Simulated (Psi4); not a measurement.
# C2H6Cd (dimethylcadmium): a chain of runs, part 3 of 3

Psi4 1.11. The steps go on from the part before.

### 6 The doublet anion: a structure relaxation at UPBE0/def2-SVPD (density fitting, core potential) (run 5)

The input, calc.inp:

```
memory 1.6 GB

molecule m {
  -1 2
  C     -2.02933909     2.64451864    -2.20389120
  Cd    -0.00004535     0.00004535    -0.00005291
  C      2.02967735    -2.64484557     2.20427293
  H     -3.72448012     1.77902975    -3.04188647
  H     -0.85961185     3.38092602    -3.75767694
  H     -2.64689214     4.26306340    -1.05334846
  H      1.14001319    -4.52310294     2.13032983
  H      3.98560814    -2.84293422     1.52609935
  H      2.10655708    -2.05807994     4.19791887
  units bohr
  symmetry c1
}

set globals {
  basis        def2-SVPD
  reference    uks
  geom_maxiter 50
}

e, wfn = optimize('pbe0', return_wfn=True)
```

Started as:

```console
$ psi4 -n 1 calc.inp calc.out
```

calc.out:

```text
Psi4 1.11 release

gradient() will perform analytic gradient computation.

   => Loading Basis Set <=

    Name: DEF2-SVPD
    Role: ORBITAL
    Keyword: BASIS

    !!!  WARNING: ECP capability is in beta. Please check occupations closely.  !!!

         ---------------------------------------------------------
                                   SCF
                              UKS Reference
                        1 Threads,   1525 MiB Core
         ---------------------------------------------------------

  ==> Geometry <==

    Molecular point group: c1
    Full point group: C1

    Geometry (in Bohr), charge = -1, multiplicity = 2:

       Center              X                  Y                   Z               Mass
    ------------   -----------------  -----------------  -----------------  -----------------
         C           -2.029339765565     2.644517696367    -2.203891210775    12.000000000000
         CD          -0.000046025565     0.000044406367    -0.000052920775   113.903365090000
         C            2.029676674435    -2.644846513633     2.204272919225    12.000000000000
[... 5 lines of this table left out ...]
         H            2.106556404435    -2.058080883633     4.197918859225     1.007825032230

  Running in c1 symmetry.

  Rotational constants: A =      2.64637  B =      0.11339  C =      0.11339 [cm^-1]
  Rotational constants: A =  79336.27449  B =   3399.22558  C =   3399.22554 [MHz]
  Nuclear repulsion =  111.989097087700486

  Charge       = -1
  Multiplicity = 2
  Electrons    = 39
  Nalpha       = 20
  Nbeta        = 19

  ==> Algorithm <==

  SCF Algorithm Type is DF.
  DIIS enabled.
  MOM disabled.
  Fractional occupation disabled.
  Guess Type is SAD.
  Energy threshold   = 1.00e-08
  Density threshold  = 1.00e-08
  Integral threshold = 1.00e-12

  ==> Primary Basis <==

  Basis Set: DEF2-SVPD
    Blend: DEF2-SVPD
    Number of shells: 52
    Number of basis functions: 122
    Number of Cartesian functions: 131
    Spherical Harmonics?: true
    Max angular momentum: 3

  Core potential: DEF2-SVPD
    Number of shells: 4
    Number of ECP primitives: 14
    Number of ECP core electrons: 28
    Max angular momentum: 3

  ==> DFT Potential <==

   => LibXC <=

    Version 7.1.2

   => Composite Functional: PBE0 <=

    PBE0 Hyb-GGA Exchange-Correlation Functional

    Deriv               =              1
    GGA                 =           TRUE
    Meta                =          FALSE

    Exchange Hybrid     =           TRUE
    MP2 Hybrid          =          FALSE

   => Exchange Functionals <=

    0.7500   Perdew, Burke & Ernzerhof

   => Exact (HF) Exchange <=

    0.2500               HF

   => Correlation Functionals <=

    1.0000   Perdew, Burke & Ernzerhof

   => LibXC Density Thresholds  <==

    XC_HYB_GGA_XC_PBEH:  1.00E-15

   => Molecular Quadrature <=

    Radial Scheme          =       TREUTLER
    Pruning Scheme         =           NONE
    Nuclear Scheme         =       TREUTLER

    Blocking Scheme        =         OCTREE
    BS radius alpha        =              1
    Pruning alpha          =              1
    Radial Points          =             75
    Spherical Points       =            302
    Total Points           =         195322
    Total Blocks           =           1498
    Max Points             =            255
    Max Functions          =            121
    Weights Tolerance      =       1.00E-15

   => Loading Basis Set <=

    Name: (DEF2-SVPD AUX)
    Role: JKFIT
    Keyword: DF_BASIS_SCF

  ==> Integral Setup <==

  DFHelper Memory: AOs need 0.062 GiB; user supplied 0.569 GiB.
  SCF_SUBTYPE=INCORE selected. In-core MEM_DF algorithm will be used.
  Using in-core AOs.

  ==> MemDFJK: Density-Fitted J/K Matrices <==

    J tasked:                   Yes
    K tasked:                   Yes
    wK tasked:                   No
    Memory [MiB]:               582
    Algorithm:                 Core
    Schwarz Cutoff:           1E-12
    Mask sparsity (%):       2.2709
    Fitting Condition:        1E-10

   => Auxiliary Basis Set <=

  Basis Set: (DEF2-SVPD AUX)
    Blend: DEF2-UNIVERSAL-JKFIT
    Number of shells: 135
    Number of basis functions: 513
    Number of Cartesian functions: 682
    Spherical Harmonics?: true
    Max angular momentum: 6

  Cached 100.0% of DFT collocation blocks in 0.549 [GiB].

  Minimum eigenvalue in the overlap matrix is 5.3019203068E-04.
  Reciprocal condition number of the overlap matrix is 6.9377834956E-05.
    Using symmetric orthogonalization.

  ==> Pre-Iterations <==

  SCF Guess: Superposition of Atomic Densities via on-the-fly atomic UHF (no occupation information).

   -------------------------
    Irrep   Nso     Nmo
   -------------------------
     A        122     122
   -------------------------
    Total     122     122
   -------------------------

  ==> Iterations <==

                           Total Energy        Delta E     RMS |[F,P]|

[... 4 lines left out ...]
   @DF-UKS iter   4:  -247.31682682744236   -2.32850e-03   4.73926e-04 DIIS/ADIIS
[... 10 lines left out ...]
   @DF-UKS iter  15:  -247.31843691117845   -4.42185e-10   3.42997e-08 DIIS
[... 10 lines left out ...]
   @DF-UKS iter  26:  -247.31843709002990   -6.50911e-09   1.58954e-07 DIIS
[... 68 lines left out ...]
    Nuclear Repulsion Energy =            111.9890970877004861
[... 159 lines left out ...]
	                                 ==> Convergence Check <==
[... 154 lines left out ...]
   @DF-UKS iter   4:  -247.31934574611643   -2.06612e-06   3.18374e-06 DIIS
[... 10 lines left out ...]
   @DF-UKS iter  15:  -247.31934834058049   -1.32616e-10   1.22533e-08 DIIS
[... 28 lines left out ...]
    Nuclear Repulsion Energy =            110.1964656756849337
[... 122 lines left out ...]
	                                 ==> Convergence Check <==
[... 116 lines left out ...]
   @DF-UKS iter   5:  -247.31944605099838   -2.13609e-06   2.02300e-06 DIIS
[... 10 lines left out ...]
   @DF-UKS iter  16:  -247.31944752997984   -3.89903e-09   1.10943e-08 DIIS
[... 28 lines left out ...]
    One-Electron Energy =                -628.8754494247825733
[... 123 lines left out ...]
	Measures of convergence in internal coordinates in au.
[... 121 lines left out ...]
   @DF-UKS iter   6:  -247.28538794176202   -2.94043e-05   1.78622e-05 DIIS
[... 10 lines left out ...]
   @DF-UKS iter  17:  -247.28537767587130    5.72982e-11   1.31559e-08 DIIS
[... 28 lines left out ...]
    One-Electron Energy =                -624.6460079976693578
[... 123 lines left out ...]
	Measures of convergence in internal coordinates in au.
[... 115 lines left out ...]
   @DF-UKS iter   6:  -247.29847556141544   -2.76303e-06   5.32735e-06 DIIS
[... 10 lines left out ...]
  Energy and wave function converged.
[... 28 lines left out ...]
    DFT Exchange-Correlation Energy =     -21.6922464236358508
[... 128 lines left out ...]
	  Convergence Criteria     1.00e-06 *    3.00e-04 *             o    1.20e-03 *             o
[... 116 lines left out ...]
   @DF-UKS iter   8:  -247.30183453602137    5.06890e-03   2.79376e-04 DIIS/ADIIS
[... 11 lines left out ...]
   @DF-UKS iter  44:  -247.30219684482478    1.26136e-10   7.34677e-09 DIIS
[... 28 lines left out ...]
    Two-Electron Energy =                 291.9380526890344072
[... 127 lines left out ...]
	   Step    Total Energy     Delta E     Max Force     RMS Force      Max Disp      RMS Disp
[... 111 lines left out ...]
   @DF-UKS iter   7:  -247.30398631707712   -1.22920e-05   5.50292e-06 DIIS
[... 10 lines left out ...]
  Energy and wave function converged.
[... 28 lines left out ...]
    DFT Exchange-Correlation Energy =     -21.6978342938891444
[... 128 lines left out ...]
	  Convergence Criteria     1.00e-06 *    3.00e-04 *             o    1.20e-03 *             o
[... 110 lines left out ...]
   @DF-UKS iter   8:  -247.30465446971584    2.62973e-06   1.50059e-06 DIIS
[... 198 lines left out ...]
                           Total Energy        Delta E     RMS |[F,P]|
[... 11 lines left out ...]
  Energy and wave function converged.
[... 28 lines left out ...]
    DFT Exchange-Correlation Energy =     -21.7326157410837055
[... 128 lines left out ...]
	  Convergence Criteria     1.00e-06 *    3.00e-04 *             o    1.20e-03 *             o
[... 99 lines left out ...]
   @DF-UKS iter   8:  -247.34008740145157   -2.96154e-11   8.00904e-09 DIIS
[... 28 lines left out ...]
    Two-Electron Energy =                 290.7458843643212845
[... 127 lines left out ...]
	   Step    Total Energy     Delta E     Max Force     RMS Force      Max Disp      RMS Disp
[... 100 lines left out ...]
   @DF-UKS iter   7:  -247.34008930013132   -1.80563e-10   2.93520e-08 DIIS
[... 28 lines left out ...]
    Nuclear Repulsion Energy =            107.1115059566014196
[... 122 lines left out ...]
	                                 ==> Convergence Check <==
[... 105 lines left out ...]
   @DF-UKS iter   5:  -247.34009063442608   -4.58917e-09   1.84124e-07 DIIS
[... 19 lines left out ...]
    Final Occupation by Irrep:
[... 42 lines left out ...]
 Dipole Z            :         -4.1547227            4.1938443            0.0391216
[... 194 lines left out ...]
   @DF-UKS iter   3:  -247.34009095886341   -1.67345e-07   5.60152e-07 DIIS
[... 18 lines left out ...]
   @S   Observed:                5.000000000E-01
[... 41 lines left out ...]
    Final Occupation by Irrep:
              A
    DOCC [    19 ]
    SOCC [     1 ]
    NA   [    20 ]
    NB   [    19 ]

  @DF-UKS Final Energy:  -247.34009096390784

   => Energetics <=

    Nuclear Repulsion Energy =            107.1307937204092156
    One-Electron Energy =                -623.5151053471416844
    Two-Electron Energy =                 290.7769813231042804
    DFT Exchange-Correlation Energy =     -21.7327606602796095
    Empirical Dispersion Energy =           0.0000000000000000
    VV10 Nonlocal Energy =                  0.0000000000000000
    Total Energy =                       -247.3400909639078122

  UHF NO Occupations:
  HONO-2 :   18  A 1.9998285
  HONO-1 :   19  A 1.9993756
  HONO-0 :   20  A 1.0000000
  LUNO+0 :   21  A 0.0006244
  LUNO+1 :   22  A 0.0001715
  LUNO+2 :   23  A 0.0000973
  LUNO+3 :   24  A 0.0000886

Computation Completed

Properties will be evaluated at   0.000000,   0.000000,   0.000000 [a0]

Properties computed using the SCF density matrix

 Multipole Moments:

 ------------------------------------------------------------------------------------
     Multipole            Electronic (a.u.)      Nuclear  (a.u.)        Total (a.u.)
 ------------------------------------------------------------------------------------

 L = 1.  Multiply by 2.5417464519 to convert [e a0] to [Debye]
 Dipole X            :         18.8042551          -18.9695235           -0.1652684
 Dipole Y            :         10.9494632          -11.0433925           -0.0939293
 Dipole Z            :         -4.1446969            4.1846646            0.0399678
 Magnitude           :                                                    0.1942518

 ------------------------------------------------------------------------------------

	total time  =          9 seconds =       0.15 minutes

         ------------------------------------------------------------
                                   SCF GRAD
         ------------------------------------------------------------

  ==> Geometry <==

    Molecular point group: c1
    Full point group: C1

    Geometry (in Bohr), charge = -1, multiplicity = 2:

       Center              X                  Y                   Z               Mass
    ------------   -----------------  -----------------  -----------------  -----------------
         C           -3.279003534934     1.700087183696    -1.782644586836    12.000000000000
         CD           0.377477814376     0.219665070561    -0.083378983888   113.903365090000
         C            0.546051291676    -3.289710057606     2.387226882227    12.000000000000
[... 5 lines of this table left out ...]
         H           -0.667064238286    -3.064657943032     4.074900907431     1.007825032230

  Nuclear repulsion =  107.130793720409216

   => Molecular Quadrature <=

    Radial Scheme          =       TREUTLER
    Pruning Scheme         =           NONE
    Nuclear Scheme         =       TREUTLER

    Blocking Scheme        =         OCTREE
    BS radius alpha        =              1
    Pruning alpha          =              1
    Radial Points          =             75
    Spherical Points       =            302
    Total Points           =         195503
    Total Blocks           =           1506
    Max Points             =            256
    Max Functions          =            121
    Weights Tolerance      =       1.00E-15

  -Total Gradient:
     Atom            X                  Y                   Z
    ------   -----------------  -----------------  -----------------
       1       -0.000082635308    -0.000038898845    -0.000090175473
       2        0.000034255125     0.000042897271    -0.000001284755
       3       -0.000005725180     0.000006331518    -0.000020892790
[... 5 lines of this table left out ...]
       9        0.000029622254     0.000015697449     0.000047479124

	total time  =          5 seconds =       0.08 minutes

    			-----------------------------------------

    			 OPTKING 3.0: for geometry optimizations

    			        with contributions from

    			-----------------------------------------

	                            ===> Fragment 1 <==

	 Z (Atomic Numbers)          Masses                          Geom
	       6.000000            12.000000         -3.27900353  1.70008718 -1.78264459
	      48.000000            113.903365         0.37747781  0.21966507 -0.08337898
	       6.000000            12.000000          0.54605129 -3.28971006  2.38722688
[... 5 lines of this table left out ...]
	       1.000000             1.007825         -0.66706424 -3.06465794  4.07490091

	 - Coordinate -           - BOHR/RAD -       - ANG/DEG -
	 R(1,2)           =         4.295231           2.272938
	 R(1,4)           =         2.090366           1.106174
	 R(1,5)           =         2.082543           1.102034
[... 27 lines of this table left out ...]
	 D(6,1,3,9)       =        -0.080207          -4.595523

	        --- Internal Coordinate Step in ANG or DEG, aJ/ANG or AJ/DEG ---
	-------------------------------------------------------------------------------
	           Coordinate      Previous         Force          Change          New
	           ----------      --------        ------          ------        ------
	               R(1,2)       2.27294       -0.00025       -0.00003       2.27291
	               R(1,4)       1.10617       -0.00020       -0.00001       1.10617
	               R(1,5)       1.10203        0.00016        0.00004       1.10208
[... 27 lines of this table left out ...]
	           D(6,1,3,9)      -4.59552       -0.00000       -0.02422      -4.61975
	-------------------------------------------------------------------------------

	                                 ==> Convergence Check <==

	Measures of convergence in internal coordinates in au.

	Criteria marked as inactive (o), active & met (*), and active & unmet ( ).

	----------------------------------------------------------------------------------------------
	   Step    Total Energy     Delta E     Max Force     RMS Force      Max Disp      RMS Disp
	----------------------------------------------------------------------------------------------
	  Convergence Criteria     1.00e-06 *    3.00e-04 *             o    1.20e-03 *             o
	----------------------------------------------------------------------------------------------
	    30    -247.34009096   -3.28e-07 *    7.79e-05 *    3.02e-05 o    7.27e-04 *    2.89e-04 o  ~
	----------------------------------------------------------------------------------------------

Next Geometry in Ang
	Fragment 1 (Ang)

	    C  -1.7351306628   0.8997296475  -0.9431459321
	   Cd   0.1996543873   0.1162010036  -0.0438191225
	    C   0.2889733508  -1.7409148949   1.2633855160
[... 5 lines of this table left out ...]
	    H  -0.3530214580  -1.6219401032   2.1563958891

    Final optimized geometry and variables:
    Molecular point group: c1
    Full point group: C1

    Geometry (in Bohr), charge = -1, multiplicity = 2:

    C           -3.279003534934     1.700087183696    -1.782644586836
    CD           0.377477814376     0.219665070561    -0.083378983888
    C            0.546051291676    -3.289710057606     2.387226882227
[... 5 lines of this table left out ...]
    H           -0.667064238286    -3.064657943032     4.074900907431

    Psi4 run time: 0:09:07.62

[set-up sections that repeat, and orbital energies of the middle runs, are left out above]
```

On the terminal:

```text
Optimizer: Optimization complete!
```

It took 9.2 min on 1 thread of Intel Xeon 6975P-C (Granite Rapids), shared host; peak memory 0.95 GiB.

Steps, from the record of the run:

```tsv
step	energy from the first frame kept (eV)	largest force (eV/Å)
0	0.0000	0.5310
2	-0.0275	0.2069
4	0.5432	2.0092
6	0.3940	1.5467
8	0.3248	1.4123
10	0.1432	1.0171
12	-0.2234	1.2202
14	-0.2494	2.4378
16	-0.3199	2.5984
18	-0.5572	0.7324
20	-0.5839	0.2241
22	-0.5880	0.0797
24	-0.5890	0.0414
26	-0.5891	0.0296
28	-0.5892	0.0118
29	-0.5892	0.0066
```

After the run. Bond lengths: C1–Cd2 2.273 Å, Cd2–C3 2.273 Å, C1–H4 1.106 Å, C1–H5 1.102 Å, C1–H6 1.106 Å, C3–H7 1.106 Å, C3–H8 1.102 Å, C3–H9 1.106 Å. Some angles: C1–Cd2–C3 122.9°, Cd2–C1–H4 110.5°, Cd2–C1–H5 112.1°, Cd2–C1–H6 110.9°, Cd2–C3–H7 110.6°, Cd2–C3–H8 112.2°, Cd2–C3–H9 110.7°, H4–C1–H5 107.8°, H4–C1–H6 107.4°, H5–C1–H6 108.0°.

### 7 Results

This closing draws on all 3 parts.

| quantity | value |
| --- | --- |
| run 1, PBE0/def2-SVPD: total energy at the end | -247.36421 Eh |
| run 1, PBE0/def2-SVPD: dipole moment | 0.00 D |
| run 1, PBE0/def2-SVPD: HOMO energy | -6.92 eV |
| run 1, PBE0/def2-SVPD: LUMO energy | -0.02 eV |
| run 1, PBE0/def2-SVPD: HOMO–LUMO gap | 6.90 eV |
| doublet cation, run 2: total energy | -247.03689 Eh |
| doublet cation, run 2: HOMO energy (highest over α and β) | -13.90 eV |
| doublet cation, run 2: LUMO energy (lowest over α and β) | -10.89 eV |
| doublet cation, run 2: ⟨S²⟩ | 0.772 |
| doublet cation, run 3: total energy at the end | -247.05191 Eh |
| doublet cation, run 3: HOMO energy (highest over α and β) | -13.30 eV |
| doublet cation, run 3: LUMO energy (lowest over α and β) | -10.02 eV |
| doublet cation, run 3: ⟨S²⟩ | 0.784 |
| doublet anion, run 4: total energy | -247.31844 Eh |
| doublet anion, run 4: HOMO energy (highest over α and β) | 2.63 eV |
| doublet anion, run 4: LUMO energy (lowest over α and β) | 3.93 eV |
| doublet anion, run 4: ⟨S²⟩ | 0.753 |
| doublet anion, run 5: total energy at the end | -247.34009 Eh |
| doublet anion, run 5: HOMO energy (highest over α and β) | 1.27 eV |
| doublet anion, run 5: LUMO energy (lowest over α and β) | 3.48 eV |
| doublet anion, run 5: ⟨S²⟩ | 0.752 |
| adiabatic electron affinity (to the doublet anion, no zero-point term) | -0.656 eV |
| adiabatic ionisation energy (to the doublet cation, no zero-point term) | 8.498 eV |

**Reading.** The adiabatic electron affinity (to the doublet anion, no zero-point term) is −0.66 eV (−15.1 kcal/mol). A negative value puts this state of the anion above the relaxed parent: the electron is not bound at this level, and such a value depends on the basis. The adiabatic ionisation energy (to the doublet cation, no zero-point term) is 8.50 eV (820 kJ/mol). The optimisation (run 1, PBE0/def2-SVPD) took 4 steps and changed the energy by -0.008 eV. The optimisation (doublet cation, run 3) took 5 steps and changed the energy by -0.409 eV. The HOMO (doublet anion, run 4) lies at positive energy, 2.63 eV; only total energies tell whether the electron is bound.
